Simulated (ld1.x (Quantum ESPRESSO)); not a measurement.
# A PAW potential for Pm, from input to tests

Task: generate the file, and judge it by its errors in other configurations, its logarithmic derivatives, its ghosts and its cutoff.

The numbers are computed with ld1.x (Quantum ESPRESSO) 7.5 (LDA (PW92), scalar-relativistic, spin-unpolarised reference atom).

### 1 The atom and the settings

The settings as typed:

```
element                 : promethium (Pm, Z = 61)
type                    : PAW
frozen core             : [Kr] 4d10
valence charge          : 15
reference configuration : 4f4.5 5s2 5p6 5d0.5 6s2 6p0
partial waves           : 5s (bound): rcut 1.85, rcutus 2.25 bohr; 6s (bound): rcut 1.85, rcutus 2.25 bohr; 5p (bound): rcut 2.40, rcutus 2.55 bohr; 6p (bound, empty): rcut 2.40, rcutus 2.55 bohr; 5d (bound): rcut 2.05, rcutus 2.50 bohr; 5d channel at 1.35 Ry: rcut 2.05, rcutus 2.50 bohr; 4f (bound): rcut 1.50, rcutus 1.60 bohr; 4f channel at 0.3 Ry: rcut 1.50, rcutus 1.60 bohr
local potential         : all-electron potential smoothed inside 1.75 bohr (lloc = -2)
core correction         : Bessel-smoothed model core inside 0.80 bohr
augmentation charge     : BESSEL, radius 1.70 bohr
```

An earlier all-electron run gives the scale for the radii.

All-electron outer shells of the reference configuration (LDA (PW92), scalar-relativistic, ld1.x):

| shell | level (eV) | outermost node (bohr) | outermost maximum (bohr) |
| --- | --- | --- | --- |
| 4p | -239.40 | 0.31 | 0.58 |
| 4d | -125.75 | 0.29 | 0.60 |
| 5s | -43.64 | 0.70 | 1.29 |
| 5p | -24.08 | 0.75 | 1.46 |
| 4f | -4.87 | – | 0.63 |
| 6s | -3.89 | 1.72 | 3.58 |
| 5d | -2.46 | 0.85 | 2.15 |
| 6p | -1.35 | 2.06 | 4.84 |

### 2 Generating the potential

File Pm.in:

```
 &input
   title='Pm', zed=61., rel=1, dft='PW', iswitch=3,
   config='[Xe] 4f4.5 5d0.5 6s2 6p0',
   nld=4, rlderiv=2.75, eminld=-5.0, emaxld=5.0, deld=0.02
 /
 &inputp
   pseudotype=3, lpaw=.true., tm=.true., lloc=-2, rcloc=1.75,
   nlcc=.true., new_core_ps=.true., rcore=0.80,
   which_augfun='BESSEL', rmatch_augfun=1.70,
   file_pseudopw='Pm.UPF', file_wfcaegen='ae.wfc', file_wfcncgen='nc.wfc', file_beta='beta', file_chi='chi', file_wfcusgen='us.wfc'
 /
8
5S  1  0   2.00   0.00  1.85  2.25  0.0
6S  2  0   2.00   0.00  1.85  2.25  0.0
5P  2  1   6.00   0.00  2.40  2.55  0.0
6P  3  1   0.00   0.00  2.40  2.55  0.0
5D  3  2   0.50   0.00  2.05  2.50  0.0
5D  3  2   0.00   1.35  2.05  2.50  0.0
4F  4  3   4.50   0.00  1.50  1.60  0.0
4F  4  3   0.00   0.30  1.50  1.60  0.0
 &test
   configts(1)='4f4.5 5s2 5p6 5d0.5 6s2 6p0'
 /
```

Command:

```bash
$ ld1.x < Pm.in > Pm.out
```

What the program wrote to Pm.out (without the banner and most projector matrices):

```text
     Program LD1 v.7.5
     --------------------------- All-electron run ----------------------------

     Pm
     scalar relativistic calculation

     atomic number is 61.00
     dft =PW   lsd =0 sic =0 latt =0  beta=0.20 tr2=1.0E-14
     Exchange-correlation= PW
                           (   1   4   0   0   0   0   0)
     mesh =1259 r(mesh) = 100.89962 a.u. xmin = -7.00 dx = 0.01250
     1 Ry =  13.60569312 eV, c = 137.03599908

     n l     nl                  e(Ry)          e(Ha)          e(eV)
     1 0     1S 1( 2.00)     -3306.1923     -1653.0962    -44983.0385
     2 0     2S 1( 2.00)      -537.8169      -268.9085     -7317.3722
     2 1     2P 1( 6.00)      -480.5262      -240.2631     -6537.8914
     3 0     3S 1( 2.00)      -117.4483       -58.7241     -1597.9654
     3 1     3P 1( 6.00)       -99.4590       -49.7295     -1353.2086
     4 0     4S 1( 2.00)       -23.5082       -11.7541      -319.8455
     4 1     4P 1( 6.00)       -17.5959        -8.7980      -239.4044
     3 2     3D 1(10.00)       -74.7424       -37.3712     -1016.9218
     5 0     5S 1( 2.00)        -3.2076        -1.6038       -43.6411
     5 1     5P 1( 6.00)        -1.7702        -0.8851       -24.0846
     4 2     4D 1(10.00)        -9.2424        -4.6212      -125.7492
     4 3     4F 1( 4.50)        -0.3578        -0.1789        -4.8678
     5 2     5D 1( 0.50)        -0.1809        -0.0905        -2.4616
     6 0     6S 1( 2.00)        -0.2861        -0.1431        -3.8930
     6 1     6P 1( 0.00)        -0.0989        -0.0494        -1.3453

     final scf error:  1.3E-15 reached in  31 iterations

     Etot =  -20026.979947 Ry,  -10013.489974 Ha, -272480.943342 eV

     Ekin =   21357.028503 Ry,   10678.514251 Ha,  290577.175831 eV
     Encl =  -48698.324375 Ry,  -24349.162187 Ha, -662574.457050 eV
     Eh   =    7757.101716 Ry,    3878.550858 Ha,  105540.745478 eV
     Exc  =    -442.785792 Ry,    -221.392896 Ha,   -6024.407601 eV

     normalization and overlap integrals

     s(1S/1S) =  1.000000  <r> =   0.0232  <r2> =    0.0007  r(max) =   0.0148
     s(2S/2S) =  1.000000  <r> =   0.0990  <r2> =    0.0116  r(max) =   0.0843
     s(2P/2P) =  1.000000  <r> =   0.0871  <r2> =    0.0093  r(max) =   0.0673
     s(3S/3S) =  1.000000  <r> =   0.2609  <r2> =    0.0777  r(max) =   0.2379
     s(3P/3P) =  1.000000  <r> =   0.2590  <r2> =    0.0778  r(max) =   0.2350
     s(4S/4S) =  1.000000  <r> =   0.5928  <r2> =    0.3967  r(max) =   0.5497
     s(4P/4P) =  1.000000  <r> =   0.6275  <r2> =    0.4480  r(max) =   0.5779
     s(3D/3D) =  1.000000  <r> =   0.2364  <r2> =    0.0657  r(max) =   0.1924
     s(5S/5S) =  1.000000  <r> =   1.4275  <r2> =    2.2936  r(max) =   1.2861
     s(5P/5P) =  1.000000  <r> =   1.6738  <r2> =    3.1867  r(max) =   1.4574
     s(4D/4D) =  1.000000  <r> =   0.6871  <r2> =    0.5479  r(max) =   0.6000
     s(4F/4F) =  1.000000  <r> =   1.0044  <r2> =    1.3694  r(max) =   0.6307
     s(5D/5D) =  1.000000  <r> =   3.0458  <r2> =   11.4356  r(max) =   2.1471
     s(6S/6S) =  1.000000  <r> =   4.2085  <r2> =   20.1084  r(max) =   3.5845
     s(6P/6P) =  1.000000  <r> =   5.8203  <r2> =   38.8618  r(max) =   4.8386

     ------------------------ End of All-electron run ------------------------

     --------------------- Generating PAW atomic setup --------------------

      Generating local potential from pseudized AE potential:
      Matching radius rcloc =   1.7500
      Enforcing V''(0)=0 (lloc=-2)

      Local pseudo, rcloc= 1.758 Estimated cut-off energy=    10.27 Ry

      Computing core charge for nlcc:

       r > 0.81 : true rho core
      Core charge pseudized with two Bessel functions
      Integrated core pseudo-charge :  27.06
      Wfc-us  5S rcutus= 2.257  Estimated cut-off energy=    10.79 Ry
      Wfc-us  6S rcutus= 2.257  Estimated cut-off energy=    21.64 Ry
      Wfc-us  5P rcutus= 2.558  Estimated cut-off energy=    12.98 Ry
      Wfc-us  6P rcutus= 2.558  Estimated cut-off energy=    23.77 Ry
      Wfc-us  5D rcutus= 2.495  Estimated cut-off energy=    18.07 Ry
      Wfc-us  5D rcutus= 2.495  Estimated cut-off energy=    25.79 Ry
      Wfc-us  4F rcutus= 1.591  Estimated cut-off energy=    62.88 Ry
      Wfc-us  4F rcutus= 1.591  Estimated cut-off energy=    79.07 Ry

     Required augmentation: BESSEL   radius:    1.700000
     Suggested rho cutoff for augmentation:  52.59 Ry

     Estimated PAW energy = -554.656515 Ryd

     The PAW screened D coefficients
     4.92603     2.26508     0.00000     0.00000     0.00000     0.00000
     0.00000     0.00000
     2.26508     0.92624     0.00000     0.00000     0.00000     0.00000
     0.00000     0.00000
     0.00000     0.00000     0.44134     0.50839     0.00000     0.00000
     0.00000     0.00000
     0.00000     0.00000     0.50839     0.17911     0.00000     0.00000
     0.00000     0.00000
     0.00000     0.00000     0.00000     0.00000     0.12306     0.13895
     0.00000     0.00000
     0.00000     0.00000     0.00000     0.00000     0.13895     0.15845
     0.00000     0.00000
     0.00000     0.00000     0.00000     0.00000     0.00000     0.00000
    -2.38564    -1.22014
     0.00000     0.00000     0.00000     0.00000     0.00000     0.00000
    -1.22014    -0.62850

     The PAW descreened D coefficients (US)
     0.06568    -0.27186     0.00000     0.00000     0.00000     0.00000
     0.00000     0.00000
    -0.27186    -0.33552     0.00000     0.00000     0.00000     0.00000
     0.00000     0.00000
     0.00000     0.00000     0.83367    -0.43044     0.00000     0.00000
     0.00000     0.00000
     0.00000     0.00000    -0.43044    -0.46020     0.00000     0.00000
     0.00000     0.00000
     0.00000     0.00000     0.00000     0.00000     0.04250     0.06520
     0.00000     0.00000
     0.00000     0.00000     0.00000     0.00000     0.06520     0.07509
     0.00000     0.00000
     0.00000     0.00000     0.00000     0.00000     0.00000     0.00000
     1.25383     0.87397
     0.00000     0.00000     0.00000     0.00000     0.00000     0.00000
     0.87397     0.58253

     ------------------- End of pseudopotential generation -------------------

     [... the all-electron block is printed once more ...]


     Computing logarithmic derivative in   2.73983
     Computing logarithmic derivative in   2.73983
     Computing the partial wave expansion
     R is outside the sphere for l=    0 j= 0.00
     R is outside the sphere for l=    0 j= 0.00
     R is outside the sphere for l=    1 j= 0.00
     R is outside the sphere for l=    1 j= 0.00
     R is outside the sphere for l=    2 j= 0.00
     R is outside the sphere for l=    2 j= 0.00
     R is outside the sphere for l=    3 j= 0.00
     R is outside the sphere for l=    3 j= 0.00

     ---------------------- Testing the pseudopotential ----------------------

     Pm
     scalar relativistic calculation

     atomic number is 61.00   valence charge is 15.00
     dft = SLA  PW   NOGX NOGC   lsd =0 sic =0 latt =0  beta=0.20 tr2=1.0E-14
     mesh =1259 r(mesh) = 100.89962 xmin = -7.00 dx = 0.01250

     n l     nl             e AE (Ry)        e PS (Ry)    De AE-PS (Ry)
     4 3     4F   1( 4.50)       -0.35778       -0.35773       -0.00004
     1 0     5S   1( 2.00)       -3.20756       -3.20755       -0.00001
     2 1     5P   1( 6.00)       -1.77019       -1.77016       -0.00003
     3 2     5D   1( 0.50)       -0.18092       -0.18090       -0.00002
     2 0     6S   1( 2.00)       -0.28613       -0.28613        0.00000
     3 1     6P   1( 0.00)       -0.09888       -0.09887       -0.00001

     eps = 2.4E-15  iter =  9

     Etot =  -20026.979947 Ry,  -10013.489974 Ha, -272480.943342 eV
     Etotps =  -554.656496 Ry,    -277.328248 Ha,   -7546.486068 eV

     Ekin =     264.971567 Ry,     132.485784 Ha,    3605.121829 eV
     Encl =    -498.658674 Ry,    -249.329337 Ha,   -6784.596890 eV
     Ehrt =     121.816255 Ry,      60.908128 Ha,    1657.394589 eV
     Ecxc =    -442.785644 Ry,    -221.392822 Ha,   -6024.405597 eV
     (Ecc =     -93.793100 Ry,     -46.896550 Ha,   -1276.120135 eV)

     ---------------------- End of pseudopotential test ----------------------
```

Wall time 3 s (1 thread of Neoverse-V2, shared host). This counts the later configuration tests of the new file too.

All-electron and pseudo partial waves u(r) = r·R(r), from the program's wave files:

```
r (bohr)    5d AE   5d PS    6s AE    6s PS
   0.128   0.1581  0.0008  -0.0363  -0.1363
   0.255   0.0398  0.0064  -0.0594  -0.2611
   0.382  -0.1719  0.0207   0.1221  -0.3663
   0.510  -0.2526  0.0468   0.1512  -0.4454
   0.638  -0.2059  0.0858   0.0483  -0.4928
   0.765  -0.0932  0.1369  -0.0849  -0.5073
   0.893   0.0413  0.1984  -0.1910  -0.4910
   1.020   0.1701  0.2659  -0.2484  -0.4480
   1.148   0.2838  0.3361  -0.2595  -0.3835
   1.275   0.3767  0.4032  -0.2334  -0.3051
   1.402   0.4500  0.4637  -0.1815  -0.2187
   1.530   0.5057  0.5147  -0.1129  -0.1290
   1.658   0.5459  0.5539  -0.0361  -0.0410
   1.785   0.5729  0.5806   0.0423   0.0422
   1.912   0.5894  0.5961   0.1188   0.1198
   2.040   0.5976  0.6024   0.1914   0.1919
   2.168   0.5991  0.6016   0.2576   0.2577
   2.295   0.5954  0.5962   0.3163   0.3163
   2.422   0.5878  0.5879   0.3677   0.3677
   2.550   0.5771  0.5771   0.4121   0.4121
   2.678   0.5642  0.5642   0.4494   0.4494
   2.805   0.5497  0.5497   0.4799   0.4799
   2.932   0.5342  0.5342   0.5043   0.5043
   3.060   0.5177  0.5177   0.5232   0.5232
   3.188   0.5008  0.5008   0.5372   0.5372
   3.315   0.4838  0.4838   0.5465   0.5465
```

(Part 1 of 2 ends here.)
